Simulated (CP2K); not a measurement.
**GFN1-xTB run of SnNH4Cl (SMILES [NH2][SnH2][Cl])**

Aim: the vertical ionisation energy of SnNH4Cl at GFN1-xTB, from 2 runs. 

Program for the calculation: CP2K 2026.2.

3 further runs of the same task are left out: 2 that didn't finish, 1 set aside as unsound or not needed.

**1. The system as given**

SnNH4Cl has 7 atoms, charge 0, and is taken as a singlet. As SMILES, `[NH2][SnH2][Cl]`. The coordinates come from a PBE0-D4/def2-TZVP relaxation. This is one conformer, not always the lowest.

Bond lengths: N1–Sn2 2.002 Å, Sn2–Cl3 2.335 Å, N1–H4 1.009 Å, N1–H5 1.009 Å, Sn2–H6 1.700 Å, Sn2–H7 1.700 Å. Angles: N1–Sn2–Cl3 106.6°, N1–Sn2–H6 110.9°, N1–Sn2–H7 110.9°, Cl3–Sn2–H6 105.3°, Cl3–Sn2–H7 105.3°, Sn2–N1–H4 116.4°, Sn2–N1–H5 116.4°, H6–Sn2–H7 117.0°, H4–N1–H5 109.9°.

**2. A single-point energy at GFN1-xTB**

File molecule.xyz:

```xyz
7

N     -0.972800    -0.020100    -0.835200
Sn     0.562300     0.041400     0.449100
Cl     0.846400    -2.133500     1.251000
H     -1.803500     0.485500    -0.566500
H     -0.756400     0.165200    -1.803000
H      0.172800     0.976800     1.814600
H      2.012400     0.416800    -0.355700
```

File calc.inp:

```
&GLOBAL
  PROJECT_NAME calc
  RUN_TYPE ENERGY
  PRINT_LEVEL MEDIUM
&END GLOBAL
&FORCE_EVAL
  METHOD QUICKSTEP
  &DFT
    ! Quickstep
    &QS
      METHOD XTB
      EPS_DEFAULT 1.0E-10
      &XTB
        GFN_TYPE 1
        CHECK_ATOMIC_CHARGES F
      &END XTB
    &END QS
    ! isolated system
    &POISSON
      PERIODIC NONE
      POISSON_SOLVER ANALYTIC
    &END POISSON
    ! self-consistent field
    &SCF
      SCF_GUESS ATOMIC
      EPS_SCF 1.0E-06
      MAX_SCF 100
      &DIAGONALIZATION
        ALGORITHM STANDARD
      &END DIAGONALIZATION
      &MIXING
        METHOD BROYDEN_MIXING
        ALPHA 0.2
        NBUFFER 8
      &END MIXING
    &END SCF
    &PRINT
      &MOMENTS
        PERIODIC F
        REFERENCE COM
        MAX_MOMENT 1
      &END MOMENTS
      &MO ON
        ENERGIES T
        OCCUPATION_NUMBERS T
        NDIGITS 6
        &EACH
          QS_SCF 0
        &END EACH
        ADD_LAST NUMERIC
      &END MO
      &HIRSHFELD OFF
      &END HIRSHFELD
    &END PRINT
  &END DFT
  ! atoms, cell and kinds
  &SUBSYS
    ! vacuum box
    &CELL
      ABC 13.8 13.1 13.6
      PERIODIC NONE
    &END CELL
    &TOPOLOGY
      COORD_FILE_NAME molecule.xyz
      COORD_FILE_FORMAT XYZ
      &CENTER_COORDINATES
      &END CENTER_COORDINATES
    &END TOPOLOGY
  &END SUBSYS
&END FORCE_EVAL
```

Run with:

```
OMP_NUM_THREADS=1 cp2k.psmp -i calc.inp -o calc.out
```

Standard output:

```text
CP2K| version string:                                       CP2K version 2026.2
[...]
 GLOBAL| Method name                                                        CP2K
[...]
 GLOBAL| Run type                                                         ENERGY
[...]
                             - Atoms:                                          7
[...]
                             - Spherical basis functions:                     30
[...]
 Number of electrons:                                                         20
[...]
     1 NoMix/Diag. 0.20E+00    0.0     0.55131731       -12.0525193822 -1.21E+01
[...]
    36 Broy./Diag. 0.20E+00    0.0     0.00000028       -12.1122656339 -8.80E-07
  *** SCF run converged in    36 steps ***
[...]
 TB_DIPOLE| Moment [Debye]          0.14083268       3.00400023      -0.65656579
 TB_DIPOLE| Derivative [a.u.]       0.00000000       0.00000000       0.00000000
[...]
 ENERGY| Total FORCE_EVAL ( QS ) energy [hartree]            -12.112265633881224
[...]
```

Wall time 0.3 s (1 thread of Arm Neoverse V2, shared host).

**3. The doublet cation, same level**

molecule.xyz is that of step 2.

File job.inp:

```
&GLOBAL
    PROJECT_NAME job
    RUN_TYPE ENERGY
    PRINT_LEVEL MEDIUM
&END GLOBAL

&FORCE_EVAL
    METHOD QUICKSTEP
    &DFT
        CHARGE 1
        MULTIPLICITY 2
        LSD T
        &QS
            METHOD XTB
            EPS_DEFAULT 1.0E-10
            &XTB
                GFN_TYPE 1
                CHECK_ATOMIC_CHARGES F
            &END XTB
        &END QS
        &POISSON
            PERIODIC NONE
            POISSON_SOLVER ANALYTIC
        &END POISSON
        &SCF
            SCF_GUESS ATOMIC
            EPS_SCF 1.0E-06
            MAX_SCF 40
            &OT ON
                MINIMIZER CG
                PRECONDITIONER FULL_SINGLE_INVERSE
            &END OT
            &OUTER_SCF
                EPS_SCF 1.0E-06
                MAX_SCF 10
            &END OUTER_SCF
        &END SCF
        &PRINT
            &MOMENTS
                PERIODIC F
                REFERENCE COM
                MAX_MOMENT 1
            &END MOMENTS
            &MO_CUBES
                NLUMO 3
                NHOMO -1
                WRITE_CUBE F
            &END MO_CUBES
            &HIRSHFELD OFF
            &END HIRSHFELD
        &END PRINT
    &END DFT
    &SUBSYS
        &CELL
            ABC [angstrom] 13.8 13.1 13.6
            PERIODIC NONE
        &END CELL
        &TOPOLOGY
            COORD_FILE_NAME molecule.xyz
            COORD_FILE_FORMAT XYZ
            &CENTER_COORDINATES
            &END CENTER_COORDINATES
        &END TOPOLOGY
    &END SUBSYS
&END FORCE_EVAL
```

Run with:

```
OMP_NUM_THREADS=1 cp2k.psmp -i job.inp > job.out 2>&1
```

Standard output:

```text
CP2K| version string:                                       CP2K version 2026.2
[...]
 GLOBAL| Method name                                                        CP2K
[...]
 GLOBAL| Run type                                                         ENERGY
[...]
                             - Atoms:                                          7
[...]
                             - Spherical basis functions:                     30
[...]
 Number of electrons:                                                         10
[...]
     1 OT CG       0.80E-01    0.0     0.04887982       -11.4567457699 -1.15E+01
[...]
    18 OT CG       0.25E+00    0.0     0.00000065       -11.5740326163 -7.85E-11
  *** SCF run converged in    18 steps ***
[...]
 TB_DIPOLE| Moment [Debye]         -0.93581973       1.80872089      -1.56833906
 TB_DIPOLE| Derivative [a.u.]       0.00000000       0.00000000       0.00000000
[...]
 ENERGY| Total FORCE_EVAL ( QS ) energy [hartree]            -11.574032616343311
[...]
```

Wall time 1.1 s (1 thread of Arm Neoverse V2, shared host).

**4. What came out**

At GFN1-xTB:

| quantity | value |
| --- | --- |
| singlet SnNH4Cl: total energy | -12.11227 Eh |
| singlet SnNH4Cl: dipole moment (from atomic charges alone) | 3.08 D |
| singlet SnNH4Cl: HOMO energy | -11.16 eV |
| singlet SnNH4Cl: dispersion energy | -5.29 kJ/mol |
| doublet cation: total energy | -11.57403 Eh |
| doublet cation: HOMO energy (highest over α and β) | -17.72 eV |
| doublet cation: dispersion energy | -5.29 kJ/mol |
| vertical ionisation energy (to the doublet cation) | 14.646 eV |

Removing an electron at fixed nuclei costs 14.65 eV (1413 kJ/mol). No empirical shift is applied, and without it xTB methods put this difference several eV too high. The dipole (singlet SnNH4Cl) comes from point charges on the atoms alone, without atomic dipoles, so it is partial.
